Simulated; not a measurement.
# Ca3Ru: one candidate structure

Aim: relax Ca3Ru from this start, anti-BiF3 (D0_3) type (Fm-3m, No. 225), and see where it ends.

Method: DFT PBE, scalar-relativistic, plane waves, PAW.

**1. The starting structure**

The structure is cubic, space group Fm-3m (No. 225). The conventional cell has a = 7.641 Å, b = 7.641 Å, c = 7.641 Å, α = 90.00°, β = 90.00°, γ = 90.00°. Ca (site symmetry m-3m) has 8 Ca at 3.31 Å as nearest neighbours. Ca (site symmetry -43m) is surrounded by 4 Ca at 3.31 Å and 4 Ru at 3.31 Å. Ru (site symmetry m-3m) is surrounded by 8 Ca at 3.31 Å.

Structure file:

```
CELL_PARAMETERS angstrom
0.00000 3.82031 3.82031
3.82031 0.00000 3.82031
3.82031 3.82031 0.00000
ATOMIC_POSITIONS crystal
Ca 0.50000 0.50000 0.50000
Ca 0.25000 0.25000 0.25000
Ca 0.75000 0.75000 0.75000
Ru 0.00000 0.00000 0.00000
```

**2. Probe: one point at the start**

The input, input.yaml:

```yaml
crystal:
  lattice:
    - [0.0, 3.8203097932, 3.8203097932]
    - [3.8203097932, 0.0, 3.8203097932]
    - [3.8203097932, 3.8203097932, 0.0]
  atoms:
    - { symbol: Ca, position: [0.5, 0.5, 0.5] }
    - { symbol: Ca, position: [0.25, 0.25, 0.25] }
    - { symbol: Ca, position: [0.75, 0.75, 0.75] }
    - { symbol: Ru, position: [0.0, 0.0, 0.0] }
basis:
  ecutwfc: 420
kpoints:
  mp_grid: { grid: [4, 4, 4] }
hamiltonian:
  xc: pbe
scf:
  occupations: { method: gaussian, width: 0.1 }
  lower_state_search: "off"
output:
  forces: true
  stress: true
  eigenvalues: true
```

Started as:

```bash
dft run input.yaml --threads 1 --pin off --max-ram 2560MiB --backend cpu --events-out ev --progress --plain --runs-dir out
```

What it wrote (excerpt; [...] marks lines left out):

```text
[...]
SCF converged after 7 iterations
Free energy (F): -11327.992977 eV
[...]
E sigma→0 (E₀):  -11327.987195 eV
Entropy (-TS):   -0.011563 eV (-2.891 meV/atom)
Fermi energy:    8.412151 eV
[...]
--- Forces (eV/Å), atoms counted from 1 ---
  atom   1  Ca     0.00000000    -0.00000000     0.00000000
  atom   2  Ca    -0.00000000    -0.00000000    -0.00000000
  atom   3  Ca    -0.00000000     0.00000000     0.00000000
  atom   4  Ru    -0.00000000     0.00000000     0.00000000
[...]
--- Stress (GPa, compression-positive) ---
       -2.035766       0.000000       0.000000
        0.000000      -2.035766      -0.000000
       -0.000000      -0.000000      -2.035766
  P = ⅓ Tr σ = -2.0358 GPa (-20.358 kbar)
--- Band table (eV; the first three rows and the last of 8) ---
[...]
```

It took 2.8 s on 1 thread of Arm Neoverse N1, shared host; peak memory 0.34 GiB.

The probe gives pressure -2.0 GPa, largest force 0.00 eV/Å, gap on this mesh none (metal). By this gap the next run takes a mesh of 10×10×10.

**3. Full relaxation**

Edit input.yaml of step 2 so:

```diff
@@ -13,3 +13,3 @@
 kpoints:
-  mp_grid: { grid: [4, 4, 4] }
+  mp_grid: { grid: [10, 10, 10] }
 hamiltonian:
@@ -18,3 +18,2 @@
   occupations: { method: gaussian, width: 0.1 }
-  lower_state_search: "off"
 output:
@@ -23 +22,6 @@
   eigenvalues: true
+relax:
+  adjacent_minimum: "off"
+  f_tol: 0.01
+  max_steps: 80
+  cell: { stress_tol: 0.05 }
```

Started as:

```bash
dft run input.yaml --threads 1 --pin off --max-ram 2560MiB --backend cpu --events-out ev --progress --plain --runs-dir out
```

What it wrote:

```text
Warning: RAYON_NUM_THREADS=1 ignored (pool sized by the plan → 1); use --threads N
Engine: dft, aarch64-unknown-linux-gnu
Pseudopotentials: kind: paw
Pseudopotential: Ca, paw, valence charge 10, recommended cutoff 420 eV (normal), Ca.paw
Pseudopotential: Ru, paw, valence charge 16, recommended cutoff 420 eV (normal), Ru.paw
Functional definition: PBE
  parameter kappa = 0.804
  parameter beta = 0.06672455060314922
  exchange = pbe_x(kappa = kappa, mu = beta*pi^2/3)
  correlation = pbe_c(beta = beta)
Crystal: 4 atoms, lattice volume = 111.513 Å³
Basis set: ecut = 420 eV, 2133 PW (Γ), exchange–correlation on 80×80×80 points (8 copies of the dense FFT grid, shifted against one another)
Bands: 28, of which v1, the nominal top of the filled ones, is band 23 counted from 1 (22 counted from 0)
Symmetry: 48 space group operations
Space group: Fm-3m (ITA 225), of the structure as read, at distance tolerance 4.8e-5 Å
k-points: 47 of 1000
Non-local potential: Ca, projectors of the file, l = 0: 3, l = 1: 2, l = 2: 2
Non-local potential: Ru, projectors of the file, l = 0: 3, l = 1: 2, l = 2: 2, l = 3: 1
PAW form: soft (Blöchl's): semilocal exchange-correlation on the pseudo side does not see the compensation charge
PAW one-centre angular grid: Ca, 110 points (default); XC on 64 Gauss nodes
PAW one-centre angular grid: Ru, 590 points (default); XC on 64 Gauss nodes
Initial density: superposition of atomic densities (neutral atoms: chi_scale 0, normalization atom), corrected by the library's trained network
Initial wavefunctions: pseudopotential atomic-orbital guess
Functional: x = pbe(κ = 0.804, μ = 0.2195149727645171), c = pbe(β = 0.06672455060314922)
SCF iter   1: F=—  HF=-11328.014934 eV  |F-HF|=—  |Δ(HF+E_count)|=         —  Δρ=3.57e-3  dr2=2.70e-2  ethr=1.77e-3  ⟨swp⟩=6.6  Hψ=5778  notcnv=0
preconditioner: auto → Kerker (q_TF=auto, 2.354 Å⁻¹)  [metal: Δε(μ)=0.052 eV  Ē_g=2.402 eV  σ=0.100 eV  W_gap=0.29  n_scr=26 (ndim 8)  ℏωp=13.2 eV  f_vac=0.000  D(μ)=1.39/eV (n_scr^D=8)]
SCF iter   2: F=—  HF=-11328.014395 eV  |F-HF|=—  |Δ(HF+E_count)|=   5.40e-4  Δρ=2.16e-3  dr2=5.64e-3  ethr=5.87e-5  ⟨swp⟩=1.0  Hψ=1694  notcnv=0  defer=1
SCF iter   3: F=—  HF=-11328.013279 eV  |F-HF|=—  |Δ(HF+E_count)|=   1.12e-3  Δρ=9.01e-4  dr2=2.08e-3  ethr=1.23e-5  ⟨swp⟩=2.0  Hψ=1574  notcnv=0  defer=1
SCF iter   4: F=—  HF=-11328.012831 eV  |F-HF|=—  |Δ(HF+E_count)|=   4.48e-4  Δρ=3.38e-4  dr2=3.26e-4  ethr=4.53e-6  ⟨swp⟩=2.0  Hψ=1561  notcnv=0  defer=1
SCF iter   5: F=—  HF=-11328.012789 eV  |F-HF|=—  |Δ(HF+E_count)|=   4.16e-5  Δρ=6.59e-5  dr2=7.43e-6  ethr=7.08e-7  ⟨swp⟩=2.0  Hψ=1531  notcnv=0  defer=1
SCF iter   6: F=—  HF=-11328.012789 eV  |F-HF|=—  |Δ(HF+E_count)|=   5.90e-7  Δρ=1.63e-5  dr2=5.28e-7  ethr=1.62e-8  ⟨swp⟩=2.0  Hψ=1748  notcnv=0  defer=11
SCF iter   7: F=-11328.012789 eV  HF=-11328.012789 eV  |F-HF|=4.36e-8  |Δ(HF+E_count)|=   2.05e-8  Δρ=4.96e-6  dr2=5.78e-8  ethr=2.17e-10  ⟨swp⟩=7.2  Hψ=5742  notcnv=0
SCF 1 converged in 7 iterations: F = -11328.012789 eV  dr2 = 5.78e-8
relax step   1: F+E_penalty+E_count = -11328.01278852 eV  Δ(F+E_penalty+E_count) = +0.000e0 eV  max|allowed force component| = 9.830e-18 eV/Å  Δτ_max = 0.0000 Å  P = -2.108 GPa  Ω = 111.513 Å³  (7 SCF iters, dr2 threshold 1.00e-7 eV, accepted)
Crystal: 4 atoms, lattice volume = 105.643 Å³
Basis set: ecut = 420 eV, 2085 PW (Γ), exchange–correlation on 80×80×80 points (8 copies of the dense FFT grid, shifted against one another)
Initial density: handed on by an earlier stage of this run
Initial wavefunctions: those handed on with the density
iter 1 solved again at ethr=1.27e-3 eV; its pass at ethr=3.10e-3 eV (dr2=5.86e-1 eV) is discarded
SCF iter   1: F=—  HF=-11328.104520 eV  |F-HF|=—  |Δ(HF+E_count)|=         —  Δρ=1.52e-2  dr2=5.90e-1  ethr=1.27e-3  ⟨swp⟩=1.0  Hψ=6729  notcnv=0
preconditioner: auto → Kerker (q_TF=auto, 2.375 Å⁻¹)  [metal: Δε(μ)=0.004 eV  Ē_g=2.363 eV  σ=0.100 eV  W_gap=0.03  n_scr=26 (ndim 8)  ℏωp=13.5 eV  f_vac=0.000  D(μ)=1.47/eV (n_scr^D=8)]
SCF iter   2: F=—  HF=-11328.061150 eV  |F-HF|=—  |Δ(HF+E_count)|=   4.34e-2  Δρ=2.60e-3  dr2=1.73e-2  ethr=1.27e-3  ⟨swp⟩=2.0  Hψ=1685  notcnv=0
SCF iter   3: F=—  HF=-11328.060046 eV  |F-HF|=—  |Δ(HF+E_count)|=   1.10e-3  Δρ=8.97e-4  dr2=6.62e-4  ethr=3.77e-5  ⟨swp⟩=2.0  Hψ=1459  notcnv=0
SCF iter   4: F=—  HF=-11328.060045 eV  |F-HF|=—  |Δ(HF+E_count)|=   1.04e-6  Δρ=1.41e-4  dr2=1.94e-5  ethr=1.44e-6  ⟨swp⟩=2.0  Hψ=2395  notcnv=0
SCF iter   5: F=—  HF=-11328.060046 eV  |F-HF|=—  |Δ(HF+E_count)|=   1.49e-6  Δρ=4.78e-5  dr2=4.28e-6  ethr=4.22e-8  ⟨swp⟩=2.0  Hψ=1616  notcnv=0
SCF iter   6: F=—  HF=-11328.060046 eV  |F-HF|=—  |Δ(HF+E_count)|=   2.30e-7  Δρ=2.11e-5  dr2=8.58e-7  ethr=9.31e-9  ⟨swp⟩=2.0  Hψ=1645  notcnv=0
SCF iter   7: F=-11328.060046 eV  HF=-11328.060046 eV  |F-HF|=1.93e-8  |Δ(HF+E_count)|=   7.05e-8  Δρ=4.05e-6  dr2=2.49e-8  ethr=8.70e-10  ⟨swp⟩=5.3  Hψ=4964  notcnv=0
SCF 2 converged in 7 iterations: F = -11328.060046 eV  dr2 = 2.49e-8
relax step   2: F+E_penalty+E_count = -11328.06004615 eV  Δ(F+E_penalty+E_count) = -4.726e-2 eV  max|allowed force component| = 2.544e-17 eV/Å  Δτ_max = 0.0000 Å  P = -0.370 GPa  Ω = 105.643 Å³  energy of the carried Pulay correction = +4.562e-4 eV  (7 SCF iters, dr2 threshold 4.00e-7 eV, accepted)
Crystal: 4 atoms, lattice volume = 104.475 Å³
iter 1 solved again at ethr=5.19e-5 eV; its pass at ethr=3.10e-3 eV (dr2=2.39e-2 eV) is discarded
SCF iter   1: F=—  HF=-11328.063226 eV  |F-HF|=—  |Δ(HF+E_count)|=         —  Δρ=3.08e-3  dr2=2.38e-2  ethr=5.19e-5  ⟨swp⟩=2.0  Hψ=5681  notcnv=0
preconditioner: auto → Kerker (q_TF=auto, 2.380 Å⁻¹)  [metal: Δε(μ)=0.020 eV  Ē_g=2.456 eV  σ=0.100 eV  W_gap=0.11  n_scr=26 (ndim 8)  ℏωp=13.6 eV  f_vac=0.000  D(μ)=1.46/eV (n_scr^D=8)]
SCF iter   2: F=—  HF=-11328.061413 eV  |F-HF|=—  |Δ(HF+E_count)|=   1.81e-3  Δρ=5.39e-4  dr2=7.29e-4  ethr=5.17e-5  ⟨swp⟩=2.0  Hψ=1438  notcnv=0
SCF iter   3: F=—  HF=-11328.061373 eV  |F-HF|=—  |Δ(HF+E_count)|=   3.98e-5  Δρ=1.94e-4  dr2=2.75e-5  ethr=1.58e-6  ⟨swp⟩=2.0  Hψ=1540  notcnv=0
SCF iter   4: F=—  HF=-11328.061372 eV  |F-HF|=—  |Δ(HF+E_count)|=   7.45e-7  Δρ=3.59e-5  dr2=2.10e-6  ethr=5.97e-8  ⟨swp⟩=2.0  Hψ=2305  notcnv=0
iter 5 did not close the SCF: its close was put off for the readings that it lacked (scf_convergence_deferred on its scf_iter line)
SCF iter   5: F=-11328.061372 eV  HF=-11328.061372 eV  |F-HF|=1.40e-7  |Δ(HF+E_count)|=   2.57e-8  Δρ=1.09e-5  dr2=2.46e-7  ethr=4.58e-9  ⟨swp⟩=2.0  Hψ=1587  notcnv=0
SCF iter   6: F=-11328.061372 eV  HF=-11328.061372 eV  |F-HF|=2.61e-8  |Δ(HF+E_count)|=   1.47e-8  Δρ=3.58e-6  dr2=3.23e-8  ethr=5.36e-10  ⟨swp⟩=2.7  Hψ=4226  notcnv=0
the search or the solves at the SCF's close seem to have found levels that the self-consistency loop had missed (the run counts 1). By its estimate they hold under 1e-12 electrons; where the run keeps them, the occupations were computed again with them
SCF 3 converged in 6 iterations: F = -11328.061372 eV  dr2 = 3.23e-8
relax step   3: F+E_penalty+E_count = -11328.06137218 eV  Δ(F+E_penalty+E_count) = -1.326e-3 eV  max|allowed force component| = 2.255e-17 eV/Å  Δτ_max = 0.0000 Å  P = +0.035 GPa  Ω = 104.475 Å³  energy of the carried Pulay correction = +5.500e-4 eV  (6 SCF iters, dr2 threshold 3.42e-7 eV, accepted)
Basis set: ecut = 420 eV, 2085 PW (Γ), exchange–correlation on 72×72×72 points (8 copies of the dense FFT grid, shifted against one another)
Initial wavefunctions: pseudopotential atomic-orbital guess (no wavefunctions were taken with the density)
iter 1 solved again at ethr=6.33e-6 eV; its pass at ethr=3.10e-3 eV (dr2=2.91e-3 eV) is discarded
SCF iter   1: F=—  HF=-11328.060724 eV  |F-HF|=—  |Δ(HF+E_count)|=         —  Δρ=9.75e-5  dr2=1.55e-6  ethr=6.33e-6  ⟨swp⟩=2.5  Hψ=8263  notcnv=0
eigensolver tolerance schedule: the retry pair's looser diagonalisation over-reported the residual by 1883.07 of it (diagonalisation noise at an unbounded share of the residual, at the tolerance the schedule requests for it); recorded, not acted on — ethr = c·dr2/N_el stays at c = 1.0e-1
preconditioner: auto → Kerker (q_TF=auto, 2.380 Å⁻¹)  [metal: Δε(μ)=0.040 eV  Ē_g=2.477 eV  σ=0.100 eV  W_gap=0.22  n_scr=26 (ndim 8)  ℏωp=13.6 eV  f_vac=0.000  D(μ)=1.43/eV (n_scr^D=8)]
SCF iter   2: F=—  HF=-11328.060733 eV  |F-HF|=—  |Δ(HF+E_count)|=   8.83e-6  Δρ=5.01e-5  dr2=3.80e-7  ethr=3.36e-9  ⟨swp⟩=2.6  Hψ=2598  notcnv=0
SCF iter   3: F=—  HF=-11328.060733 eV  |F-HF|=—  |Δ(HF+E_count)|=   2.01e-7  Δρ=6.00e-6  dr2=8.64e-9  ethr=8.26e-10  ⟨swp⟩=2.0  Hψ=2384  notcnv=0
SCF iter   4: F=—  HF=-11328.060733 eV  |F-HF|=—  |Δ(HF+E_count)|=   5.58e-9  Δρ=8.19e-7  dr2=6.51e-10  ethr=1.88e-11  ⟨swp⟩=2.2  Hψ=1912  notcnv=0
SCF iter   5: F=—  HF=-11328.060733 eV  |F-HF|=—  |Δ(HF+E_count)|=  1.27e-11  Δρ=1.79e-7  dr2=7.92e-11  ethr=1.42e-12  ⟨swp⟩=2.0  Hψ=1718  notcnv=0
SCF iter   6: F=-11328.060733 eV  HF=-11328.060733 eV  |F-HF|=5.46e-12  |Δ(HF+E_count)|=  1.46e-11  Δρ=6.69e-8  dr2=9.52e-12  ethr=1.00e-12  ⟨swp⟩=4.0  Hψ=3972  notcnv=0
SCF 4 converged in 6 iterations: F = -11328.060733 eV  dr2 = 9.52e-12
relax step   4: F+E_penalty+E_count = -11328.06073320 eV  Δ(F+E_penalty+E_count) = +6.390e-4 eV  max|allowed force component| = 2.776e-17 eV/Å  Δτ_max = 0.0000 Å  P = +0.039 GPa  Ω = 104.475 Å³  stress off target by 3.89e-2 GPa  SCF on the basis re-selected at this cell (its energy is not comparable with the rows above)  (6 SCF iters)
basis re-selected at this cell: Δ(F+E_penalty+E_count) = +6.390e-4 eV, ΔP = +0.004 GPa vs the last step (what re-selecting the basis moved, of the pressure what is left beyond the Pulay correction that the steps carried, after the strain that the cell walked since its last selection, with what the two solves' SCF thresholds leave and, on support functions, any second-order correction that the steps lacked; it is no measure of the basis error at this ecutwfc). The dense FFT grid was sized anew with the basis: this SCF ran on 36×36×36 points, the steps before it on 40×40×40, so part of this shift can come from that change (see relax.cell in the input reference). This SCF's stress stands 3.89e-2 GPa from its target on what of the cell is left free (relax.cell.stress_tol is 5.00e-2 GPa) and its largest allowed force component is 2.78e-17 eV/Å (relax.f_tol is 1.00e-2 eV/Å): within both
SCF converged after 6 iterations
Free energy (F): -11328.060733 eV
Harris-Foulkes:  -11328.060733 eV  (|F-HF|=5.46e-12)
Internal energy: -11328.053575 eV  (E = F + TS)
E sigma→0 (E₀):  -11328.057154 eV
Entropy (-TS):   -0.007159 eV (-1.790 meV/atom)
Fermi energy:    9.228441 eV
--- Per-component energies (eV) ---
  E_band       = -629.210775
  E_kinetic    = 1351.178359
  E_local      = -4201.282523  (includes V_loc(G=0)·N_el)
  E_nonlocal   = 538.324468
  E_hartree    = 1425.594104
  E_xc         = -600.703277
  E_vxc        = -750.540218  (∫ρ·V_xc dr)
  E_paw        = -6037.404530  (= ΣΔE_a)
  E_vpaw       = -418.078950  (= ΣTr[D̂ρ^β])
  E_aug_tail   = -0.000199  (compensation charges beyond the density's cutoff)
  E_ewald      = -3803.759977
  E_smearing   = -0.007159  (= −TS)
  E_closure    = 0.000000  (closes the sum)
  Σ components = -11328.060733   (vs F -11328.060733, Δ=0.00e0)
--- Forces (eV/Å), atoms counted from 1 ---
  atom   1  Ca     0.00000000    -0.00000000     0.00000000
  atom   2  Ca    -0.00000000    -0.00000000     0.00000000
  atom   3  Ca     0.00000000     0.00000000    -0.00000000
  atom   4  Ru    -0.00000000     0.00000000    -0.00000000
  max |Σ_I F_I| component: 9.25e-18 eV/Å
--- Stress (GPa, compression-positive) ---
        0.038883       0.000000       0.000000
        0.000000       0.038883      -0.000000
        0.000000      -0.000000       0.038883
  P = ⅓ Tr σ = 0.0389 GPa (0.389 kbar)
--- Band table (eV; the first three rows and the last of 47) ---
  k-point 0: bands = ["-62.0643", "-32.4697", "-32.0734", "-32.0734", "-32.0734", "-31.5668", "-31.5449", "-13.5403", "-13.5403", "-13.5403", "-12.6737", "-12.6737", "-12.6737", "-12.5402", "-12.5402", "-12.5402", "4.6248", "7.8074", "7.8074", "8.3000", "8.3000", "8.3000", "9.9349", "9.9349", "9.9349", "11.1675", "11.1675", "11.1675"]
  k-point 1: bands = ["-62.0643", "-32.4694", "-32.0737", "-32.0734", "-32.0734", "-31.5662", "-31.5456", "-13.5418", "-13.5418", "-13.5410", "-12.6699", "-12.6699", "-12.6661", "-12.5482", "-12.5426", "-12.5426", "4.7262", "7.8441", "7.8441", "8.2695", "8.3121", "8.3121", "9.7610", "9.9024", "9.9024", "11.1288", "11.1288", "11.1642"]
  k-point 2: bands = ["-62.0643", "-32.4686", "-32.0745", "-32.0734", "-32.0734", "-31.5645", "-31.5474", "-13.5456", "-13.5456", "-13.5425", "-12.6593", "-12.6593", "-12.6470", "-12.5686", "-12.5494", "-12.5494", "5.0222", "7.9432", "7.9432", "8.1941", "8.3491", "8.3491", "9.3008", "9.8196", "9.8196", "11.0162", "11.0162", "11.1374"]
  k-point 46: bands = ["-62.0643", "-32.4649", "-32.0766", "-32.0751", "-32.0734", "-31.5567", "-31.5554", "-13.5755", "-13.5542", "-13.5368", "-12.6944", "-12.6299", "-12.6000", "-12.5806", "-12.5532", "-12.5491", "7.2856", "7.4738", "7.5936", "7.6429", "8.4679", "8.6122", "8.9380", "9.4106", "9.6736", "10.7221", "10.7967", "11.1065"]
--- Relaxed structure (3 steps of the walk, 3 accepted, 1 SCFs on fresh bases) ---
  F+E_penalty+E_count = -11328.06073320 eV   max|allowed force component| = 2.776e-17 eV/Å   (the final SCF, on the basis selected at the relaxed cell)
  cell:  # Å, volume = 104.4745 Å³
    - [-6.576214529955871e-34, 3.7381796346439295, 3.7381796346439295]
    - [3.7381796346439295, 2.2769943772002175e-34, 3.7381796346439295]
    - [3.7381796346439295, 3.7381796346439295, -1.3439043736762117e-33]
  atoms:
    - { symbol: Ca, position: [0.5, 0.5, 0.5] }
    - { symbol: Ca, position: [0.25, 0.25, 0.25] }
    - { symbol: Ca, position: [0.75, 0.75, 0.75] }
    - { symbol: Ru, position: [-3.8849589801829743e-35, 3.3093856504403637e-35, 4.475735455325402e-35] }
```

Wall time 51 s (1 thread of Arm Neoverse N1, shared host); peak memory 0.43 GiB.

Step by step:

```
step  energy from step 1 (eV/cell)  largest force component (eV/Å)  pressure (GPa)  volume (Å³)
   1                        0.0000                          0.0000           -2.11       111.51
   2                       -0.0473                          0.0000           -0.37       105.64
   3                       -0.0486                          0.0000            0.04       104.47
   4                       -0.0479                          0.0000            0.04       104.47
```

Step 1 is the start. Step 4 repeats the geometry before it on a plane-wave basis chosen anew for that cell, so its energy need not be comparable with the rows above.

Lengths and angles in the start's conventional setting:

|  | before | after | change |
| --- | --- | --- | --- |
| a (Å) | 7.641 | 7.476 | -2.1 % |
| b (Å) | 7.641 | 7.476 | -2.1 % |
| c (Å) | 7.641 | 7.476 | -2.1 % |
| volume (Å³/atom) | 27.88 | 26.12 | -6.3 % |
| shortest distance (Å) | 3.308 | 3.237 | -2.1 % |
| space group (0.01 Å) | Fm-3m | Fm-3m | same |

The run keeps the 48 symmetry operations of the start, so it could not have lowered the symmetry.

**4. Changing settings: ecutrho_ratio 6**

The input, input.yaml:

```yaml
crystal:
  lattice:
    - [0.0, 3.7381796346, 3.7381796346]
    - [3.7381796346, 0.0, 3.7381796346]
    - [3.7381796346, 3.7381796346, 0.0]
  atoms:
    - { symbol: Ca, position: [0.5, 0.5, 0.5] }
    - { symbol: Ca, position: [0.25, 0.25, 0.25] }
    - { symbol: Ca, position: [0.75, 0.75, 0.75] }
    - { symbol: Ru, position: [0.0, 0.0, 0.0] }
basis:
  ecutwfc: 420
  ecutrho_ratio: 6
kpoints:
  mp_grid: { grid: [10, 10, 10] }
hamiltonian:
  xc: pbe
scf:
  occupations: { method: gaussian, width: 0.1 }
output:
  forces: true
  eigenvalues: true
  stress: true
```

Started as:

```bash
dft run input.yaml --threads 1 --pin off --max-ram 2560MiB --backend cpu --events-out ev --progress --plain --runs-dir out
```

What it wrote (excerpt; [...] marks lines left out):

```text
Warning: RAYON_NUM_THREADS=1 ignored (pool sized by the plan → 1); use --threads N
[...]
[... 4 set-up lines as earlier in the session ...]
[...]
Crystal: 4 atoms, lattice volume = 104.475 Å³
Basis set: ecut = 420 eV, 2085 PW (Γ), exchange–correlation on 90×90×90 points (8 copies of the dense FFT grid, shifted against one another)
Bands: 28, of which v1, the nominal top of the filled ones, is band 23 counted from 1 (22 counted from 0)
[... 1 set-up line as earlier in the session ...]
Space group: Fm-3m (ITA 225), of the structure as read, at distance tolerance 4.7e-5 Å
k-points: 47 of 1000
[...]
SCF iter   1: F=—  HF=-11328.065638 eV  |F-HF|=—  |Δ(HF+E_count)|=         —  Δρ=3.89e-3  dr2=4.54e-2  ethr=1.77e-3  ⟨swp⟩=6.5  Hψ=5767  notcnv=0
[...]
SCF iter   7: F=-11328.060728 eV  HF=-11328.060728 eV  |F-HF|=3.83e-9  |Δ(HF+E_count)|=   9.75e-9  Δρ=2.15e-6  dr2=8.26e-9  ethr=2.17e-10  ⟨swp⟩=5.6  Hψ=5639  notcnv=0
[...]
SCF converged after 7 iterations
Free energy (F): -11328.060728 eV
[...]
E sigma→0 (E₀):  -11328.057149 eV
Entropy (-TS):   -0.007159 eV (-1.790 meV/atom)
Fermi energy:    9.228452 eV
[...]
--- Forces (eV/Å), atoms counted from 1 ---
  atom   1  Ca     0.00000000     0.00000000     0.00000000
  atom   2  Ca     0.00000000     0.00000000     0.00000000
  atom   3  Ca    -0.00000000     0.00000000    -0.00000000
  atom   4  Ru    -0.00000000     0.00000000     0.00000000
[...]
--- Stress (GPa, compression-positive) ---
        0.038857      -0.000000       0.000000
       -0.000000       0.038857      -0.000000
        0.000000      -0.000000       0.038857
  P = ⅓ Tr σ = 0.0389 GPa (0.389 kbar)
--- Band table (eV; the first three rows and the last of 47) ---
[...]
```

Run time: 12 s. Hardware: 1 thread of Arm Neoverse N1, shared host; peak memory 0.44 GiB.

```csv
run,ending,energy change,pressure (GPa),gap (eV),force (eV/Å),cycles,time
step 3,converged,0,0.0,0.00,0.00,-,51 s
variant,converged,0.0 meV/atom,0.0,0.00,0.00,7,12 s
```

Changing the numerical grids leaves the energy as it was (0.0 meV/atom).

[end of part 1 of 2]
